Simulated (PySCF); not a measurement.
# GeH⁺: the SCF solver's settings, part 2 of 2

PySCF 2.14.0; each run moves one setting of the base script, with the edits that it forces. Earlier steps stand in the parts before.

### 6 Initial guess hcore

Edit 4 changes initial guess: minao → hcore.

input.py reads:

```python
from pyscf import gto, scf, cc

mol = gto.M(
    atom='Ge 0 0 0; H 0 0 1.58',
    basis='6-31g*',
    charge=1,
    spin=0,
    verbose=4,
)
mf = scf.RHF(mol)
mf.init_guess = 'hcore'
mf.kernel()
mycc = cc.CCSD(mf)
mycc.kernel()
mycc.ccsd_t()
mf.dip_moment()
print('orbital energies (hartree):', mf.mo_energy[..., max(0, mol.nelec[1]-3):mol.nelec[0]+3].round(4))
```

Command:

```bash
$ OMP_NUM_THREADS=1 python input.py
```

The program printed:

```text
[... 22 set-up lines left out, the same as in an earlier log ...]
initial guess = hcore
[... 16 set-up lines left out, the same as in an earlier log ...]
init E= -2046.37556370778
  HOMO = 0.432487741787451  LUMO = 0.511511278157119  gap/eV = 2.15034
cycle= 1 E= -2011.9674811611  delta_E= 34.4  |g|= 14.9  |ddm|= 22.2
  HOMO = -3.65133859531497  LUMO = -3.54639564491537  gap/eV = 2.85564
cycle= 2 E= -2061.18480611819  delta_E= -49.2  |g|= 8.83  |ddm|= 21.8
  HOMO = -0.836289165073528  LUMO = -0.709465440551136  gap/eV = 3.45105
cycle= 3 E= -2074.96021770126  delta_E= -13.8  |g|=  1.8  |ddm|= 4.38
  HOMO = -0.685952320095537  LUMO = -0.251220116706918  gap/eV = 11.82967
cycle= 4 E= -2075.3064683978  delta_E= -0.346  |g|= 0.367  |ddm|= 1.43
  HOMO = -0.635498905917652  LUMO = -0.236421804584412  gap/eV = 10.85944
cycle= 5 E= -2075.33644970216  delta_E= -0.03  |g|= 0.0256  |ddm|= 0.628
  HOMO = -0.645837019386619  LUMO = -0.249081584644044  gap/eV = 10.79627
cycle= 6 E= -2075.33679675079  delta_E= -0.000347  |g|= 0.00631  |ddm|= 0.0634
  HOMO = -0.647427357969156  LUMO = -0.250888730403789  gap/eV = 10.79037
cycle= 7 E= -2075.33681072972  delta_E= -1.4e-05  |g|= 0.000624  |ddm|= 0.0133
  HOMO = -0.647469457849928  LUMO = -0.250925226500688  gap/eV = 10.79052
cycle= 8 E= -2075.33681093  delta_E= -2e-07  |g|= 7.79e-05  |ddm|= 0.00245
  HOMO = -0.64745887218394  LUMO = -0.250918417006483  gap/eV = 10.79042
cycle= 9 E= -2075.33681093545  delta_E= -5.45e-09  |g|= 9.74e-06  |ddm|= 0.000461
  HOMO = -0.647457487603417  LUMO = -0.250915971236713  gap/eV = 10.79044
cycle= 10 E= -2075.3368109355  delta_E= -5.64e-11  |g|= 1.2e-06  |ddm|= 4.1e-05
  HOMO = -0.647457554040423  LUMO = -0.250916076004638  gap/eV = 10.79044
Extra cycle  E= -2075.3368109355  delta_E= 2.27e-12  |g|= 5.68e-07  |ddm|= 2.77e-06
converged SCF energy = -2075.3368109355

******** <class 'pyscf.cc.ccsd.CCSD'> ********
CC2 = 0
CCSD nocc = 16, nmo = 34
max_cycle = 50
direct = 0
conv_tol = 1e-07
conv_tol_normt = 1e-05
diis_space = 6
diis_start_cycle = 0
diis_start_energy_diff = 1e+09
Init t2, MP2 energy = -2075.57989506653  E_corr(MP2) -0.243084131030439
Init E_corr(CCSD) = -0.243084131030493
cycle = 1  E_corr(CCSD) = -0.230671719682079  dE = 0.0124124113  norm(t1,t2) = 0.0533326
cycle = 2  E_corr(CCSD) = -0.2414947124651  dE = -0.0108229928  norm(t1,t2) = 0.0216923
cycle = 3  E_corr(CCSD) = -0.241590385685533  dE = -9.56732204e-05  norm(t1,t2) = 0.0100633
cycle = 4  E_corr(CCSD) = -0.243355260227801  dE = -0.00176487454  norm(t1,t2) = 0.00364955
cycle = 5  E_corr(CCSD) = -0.243301448999787  dE = 5.3811228e-05  norm(t1,t2) = 0.000610218
cycle = 6  E_corr(CCSD) = -0.243274529553109  dE = 2.69194467e-05  norm(t1,t2) = 0.000147874
cycle = 7  E_corr(CCSD) = -0.24327995241915  dE = -5.42286604e-06  norm(t1,t2) = 5.53652e-05
cycle = 8  E_corr(CCSD) = -0.243280057129643  dE = -1.04710494e-07  norm(t1,t2) = 1.50432e-05
cycle = 9  E_corr(CCSD) = -0.243279575769724  dE = 4.81359919e-07  norm(t1,t2) = 5.4631e-06
cycle = 10  E_corr(CCSD) = -0.243279883650131  dE = -3.07880407e-07  norm(t1,t2) = 1.35524e-06
cycle = 11  E_corr(CCSD) = -0.243279861480034  dE = 2.21700974e-08  norm(t1,t2) = 3.44224e-07
CCSD converged
E(CCSD) = -2075.580090796982  E_corr = -0.2432798614800336
CCSD(T) correction = -0.00437452617574023

WARN: System has nonzero charge 1; the dipole moment is origin-dependent.
Location of origin: [0. 0. 0.]

Dipole moment(X, Y, Z, Debye):  0.00000,  0.00000,  0.77709
orbital energies (hartree): [-1.9633 -0.919  -0.6475 -0.2509 -0.2509 -0.0444]
```

Wall time 1.9 s (1 thread of Arm Neoverse V1, shared host).

This run: E(SCF) = -2075.336811 Eh (no change), 10 cycles, E(CCSD) − E(SCF) = -0.24328 Eh, (T) = -0.00437 Eh.

### 7 DIIS space 12

Edit 5 changes DIIS space: default → 12.

input.py reads:

```python
from pyscf import gto, scf, cc

mol = gto.M(
    atom='Ge 0 0 0; H 0 0 1.58',
    basis='6-31g*',
    charge=1,
    spin=0,
    verbose=4,
)
mf = scf.RHF(mol)
mf.diis_space = 12
mf.kernel()
mycc = cc.CCSD(mf)
mycc.kernel()
mycc.ccsd_t()
mf.dip_moment()
print('orbital energies (hartree):', mf.mo_energy[..., max(0, mol.nelec[1]-3):mol.nelec[0]+3].round(4))
```

Command:

```bash
$ OMP_NUM_THREADS=1 python input.py
```

The program printed, cut to the lines that bear on the results:

```text
[lines on the frontier levels of each cycle are left out]
[... 27 set-up lines left out, the same as in an earlier log ...]
diis_space = 12
[... 8 set-up lines left out, the same as in an earlier log ...]
init E= -2074.704432178
cycle= 1 E= -2075.3065901482  delta_E= -0.602  |g|= 0.256  |ddm|= 1.21
cycle= 2 E= -2075.33462636691  delta_E= -0.028  |g|= 0.138  |ddm|= 0.649
cycle= 3 E= -2075.33656383287  delta_E= -0.00194  |g|= 0.0232  |ddm|= 0.0608
cycle= 4 E= -2075.33680290267  delta_E= -0.000239  |g|= 0.00387  |ddm|= 0.0518
cycle= 5 E= -2075.33681081274  delta_E= -7.91e-06  |g|= 0.000363  |ddm|= 0.0107
cycle= 6 E= -2075.33681093391  delta_E= -1.21e-07  |g|= 4e-05  |ddm|= 0.00213
cycle= 7 E= -2075.33681093546  delta_E= -1.55e-09  |g|= 6.53e-06  |ddm|= 0.000233
cycle= 8 E= -2075.33681093551  delta_E= -4.41e-11  |g|= 6.12e-07  |ddm|= 3.82e-05
Extra cycle  E= -2075.3368109355  delta_E= 3.64e-12  |g|= 1.83e-07  |ddm|= 1.76e-06
converged SCF energy = -2075.3368109355

******** <class 'pyscf.cc.ccsd.CCSD'> ********
CC2 = 0
CCSD nocc = 16, nmo = 34
max_cycle = 50
direct = 0
conv_tol = 1e-07
conv_tol_normt = 1e-05
diis_space = 6
diis_start_cycle = 0
diis_start_energy_diff = 1e+09
Init t2, MP2 energy = -2075.57989507092  E_corr(MP2) -0.243084135419061
Init E_corr(CCSD) = -0.24308413541908
cycle = 1  E_corr(CCSD) = -0.230671714715459  dE = 0.0124124207  norm(t1,t2) = 0.0533107
cycle = 2  E_corr(CCSD) = -0.2414947115051  dE = -0.0108229968  norm(t1,t2) = 0.0216791
cycle = 3  E_corr(CCSD) = -0.241590507421537  dE = -9.57959164e-05  norm(t1,t2) = 0.0100624
cycle = 4  E_corr(CCSD) = -0.24335508273997  dE = -0.00176457532  norm(t1,t2) = 0.00364193
cycle = 5  E_corr(CCSD) = -0.243301377639855  dE = 5.37051001e-05  norm(t1,t2) = 0.000610151
cycle = 6  E_corr(CCSD) = -0.24327452802157  dE = 2.68496183e-05  norm(t1,t2) = 0.000147726
cycle = 7  E_corr(CCSD) = -0.243279942178941  dE = -5.41415737e-06  norm(t1,t2) = 5.52615e-05
cycle = 8  E_corr(CCSD) = -0.243280054256947  dE = -1.12078006e-07  norm(t1,t2) = 1.50384e-05
cycle = 9  E_corr(CCSD) = -0.243279575489687  dE = 4.7876726e-07  norm(t1,t2) = 5.46186e-06
cycle = 10  E_corr(CCSD) = -0.243279882294693  dE = -3.06805007e-07  norm(t1,t2) = 1.35187e-06
cycle = 11  E_corr(CCSD) = -0.243279860436096  dE = 2.18585971e-08  norm(t1,t2) = 3.43632e-07
CCSD converged
E(CCSD) = -2075.580090795937  E_corr = -0.2432798604360964
CCSD(T) correction = -0.00437452816430919

WARN: System has nonzero charge 1; the dipole moment is origin-dependent.
Location of origin: [0. 0. 0.]

Dipole moment(X, Y, Z, Debye):  0.00000, -0.00000,  0.77708
orbital energies (hartree): [-1.9633 -0.919  -0.6475 -0.2509 -0.2509 -0.0444]
```

Run time: 1.9 s. Hardware: 1 thread of Arm Neoverse V1, shared host.

Outcome: E(SCF) = -2075.336811 Eh (no change), 8 cycles, E(CCSD) − E(SCF) = -0.24328 Eh, (T) = -0.00437 Eh.

### 8 Second-order solver on

Edit 6 changes second-order solver: off → on.

input.py reads:

```python
from pyscf import gto, scf, cc

mol = gto.M(
    atom='Ge 0 0 0; H 0 0 1.58',
    basis='6-31g*',
    charge=1,
    spin=0,
    verbose=4,
)
mf = scf.RHF(mol)
mf = mf.newton()
mf.kernel()
mycc = cc.CCSD(mf)
mycc.kernel()
mycc.ccsd_t()
mf.dip_moment()
print('orbital energies (hartree):', mf.mo_energy[..., max(0, mol.nelec[1]-3):mol.nelec[0]+3].round(4))
```

Command:

```bash
$ OMP_NUM_THREADS=1 python input.py
```

The program printed:

```text
[... 20 set-up lines left out, the same as in an earlier log ...]
******** <class 'pyscf.soscf.newton_ah.SecondOrderRHF'> ********
method = SecondOrderRHF
[... 12 set-up lines left out, the same as in an earlier log ...]
******** <class 'pyscf.scf.hf.RHF'> Newton solver flags ********
SCF tol = 1e-09
conv_tol_grad = None
max. SCF cycles = 50
[... 2 set-up lines left out, the same as in an earlier log ...]
max_cycle_inner = 12
max_stepsize = 0.05
ah_start_tol = 1e+09
ah_level_shift = 0
ah_conv_tol = 1e-12
ah_lindep = 1e-14
ah_start_cycle = 1
ah_max_cycle = 40
ah_grad_trust_region = 2.5
kf_interval = 4
kf_trust_region = 5
canonicalization = True
Set conv_tol_grad to 3.16228e-05
[... 1 set-up line left out, the same as in an earlier log ...]
  HOMO = -0.254739115549216  LUMO = -0.0640594543981271  gap/eV = 5.18866
Initial guess E= -2075.3065901482  |g|= 0.256407
macro= 0  E= -2075.33681072356  delta_E= -0.0302206  |g|= 0.0112543  3 KF 9 JK
macro= 1  E= -2075.3368109355  delta_E= -2.11933e-07  |g|= 3.07426e-05  2 KF 6 JK
macro= 2  E= -2075.3368109355  delta_E= -1.36424e-12  |g|= 3.57619e-06  1 KF 2 JK
Canonicalize SCF orbitals
macro X = 3  E=-2075.3368109355  |g|= 3.57619e-06  total 7 KF 21 JK
converged SCF energy = -2075.3368109355

******** <class 'pyscf.cc.ccsd.CCSD'> ********
CC2 = 0
CCSD nocc = 16, nmo = 34
max_cycle = 50
direct = 0
conv_tol = 1e-07
conv_tol_normt = 1e-05
diis_space = 6
diis_start_cycle = 0
diis_start_energy_diff = 1e+09
Init t2, MP2 energy = -2075.57989512313  E_corr(MP2) -0.243084187628154
Init E_corr(CCSD) = -0.243084187630725
cycle = 1  E_corr(CCSD) = -0.230671711291509  dE = 0.0124124763  norm(t1,t2) = 0.0533171
cycle = 2  E_corr(CCSD) = -0.241494716685576  dE = -0.0108230054  norm(t1,t2) = 0.0216822
cycle = 3  E_corr(CCSD) = -0.24159047675005  dE = -9.57600645e-05  norm(t1,t2) = 0.0100625
cycle = 4  E_corr(CCSD) = -0.243355156579581  dE = -0.00176467983  norm(t1,t2) = 0.00364342
cycle = 5  E_corr(CCSD) = -0.243301377719041  dE = 5.37788605e-05  norm(t1,t2) = 0.000610169
cycle = 6  E_corr(CCSD) = -0.243274536401756  dE = 2.68413173e-05  norm(t1,t2) = 0.000147804
cycle = 7  E_corr(CCSD) = -0.243279945635477  dE = -5.40923372e-06  norm(t1,t2) = 5.52961e-05
cycle = 8  E_corr(CCSD) = -0.243280052349  dE = -1.06713524e-07  norm(t1,t2) = 1.50419e-05
cycle = 9  E_corr(CCSD) = -0.243279574194444  dE = 4.78154557e-07  norm(t1,t2) = 5.46226e-06
cycle = 10  E_corr(CCSD) = -0.243279879883812  dE = -3.05689368e-07  norm(t1,t2) = 1.35241e-06
cycle = 11  E_corr(CCSD) = -0.243279858129346  dE = 2.17544655e-08  norm(t1,t2) = 3.43812e-07
CCSD converged
E(CCSD) = -2075.580090793628  E_corr = -0.2432798581293464
CCSD(T) correction = -0.00437453197426225

WARN: System has nonzero charge 1; the dipole moment is origin-dependent.
Location of origin: [0. 0. 0.]

Dipole moment(X, Y, Z, Debye): -0.00000,  0.00000,  0.77707
orbital energies (hartree): [-1.9633 -0.919  -0.6475 -0.2509 -0.2509 -0.0444]
```

Wall time 2 s (1 thread of Arm Neoverse V1, shared host).

This run: E(SCF) = -2075.336811 Eh (no change), 3 macro-iterations, E(CCSD) − E(SCF) = -0.24328 Eh, (T) = -0.00437 Eh.

### 9 Comparison

What follows sums up all 2 parts.

| run | E(SCF) (hartree) | from base (eV) | cycles | gap (eV) | after the SCF |
| --- | --- | --- | --- | --- | --- |
| base | -2075.336811 | 0 | 8 | 10.79 | CCSD(T) correlation -6.739 eV |
| level shift 0.3 hartree | -2075.336811 | 0.0000 | 11 | 10.79 | CCSD(T) correlation -6.739 eV |
| initial guess atom | -2075.336811 | 0.0000 | 8 | 10.79 | CCSD(T) correlation -6.739 eV |
| initial guess 1e | -2075.336811 | 0.0000 | 10 | 10.79 | CCSD(T) correlation -6.739 eV |
| initial guess hcore | -2075.336811 | 0.0000 | 10 | 10.79 | CCSD(T) correlation -6.739 eV |
| DIIS space 12 | -2075.336811 | 0.0000 | 8 | 10.79 | CCSD(T) correlation -6.739 eV |
| second-order solver on | -2075.336811 | 0.0000 | 3 macro | 10.79 | CCSD(T) correlation -6.739 eV |

Wall time on 1 thread of Arm Neoverse V1, shared host, start-up included: base 2 s; level shift 0.3 hartree 2 s; initial guess atom 2 s; initial guess 1e 1.9 s; initial guess hcore 1.9 s; DIIS space 12 1.9 s; second-order solver on 2 s.

Distance from each run's final energy (log10 hartree) by cycle:

| run | cycle 1 | cycle 2 | cycle 3 | cycle 5 | cycle 8 | cycle 12 |
| --- | --- | --- | --- | --- | --- | --- |
| base | -1.5 | -2.7 | -3.6 | -6.9 | -11.0 | done |
| level shift 0.3 hartree | -1.5 | -2.3 | -3.0 | -4.8 | -7.8 | done |
| initial guess atom | -1.6 | -2.9 | -3.7 | -6.8 | < -11 | done |
| initial guess 1e | 1.8 | 1.2 | -0.4 | -3.4 | -8.3 | done |
| initial guess hcore | 1.8 | 1.2 | -0.4 | -3.4 | -8.3 | done |
| DIIS space 12 | -1.5 | -2.7 | -3.6 | -6.9 | -11.0 | done |
| second-order solver on | -6.7 | < -11 | < -11 | done | done | done |

In words: No change of the SCF energy comes from level shift 0.3 hartree or initial guess atom or initial guess 1e or initial guess hcore or DIIS space 12 or second-order solver on. The base needs 8 cycles and the run with level shift 0.3 hartree needs 11. The cycles with DIIS space 12 repeat those of the base digit for digit, so the setting never acted.
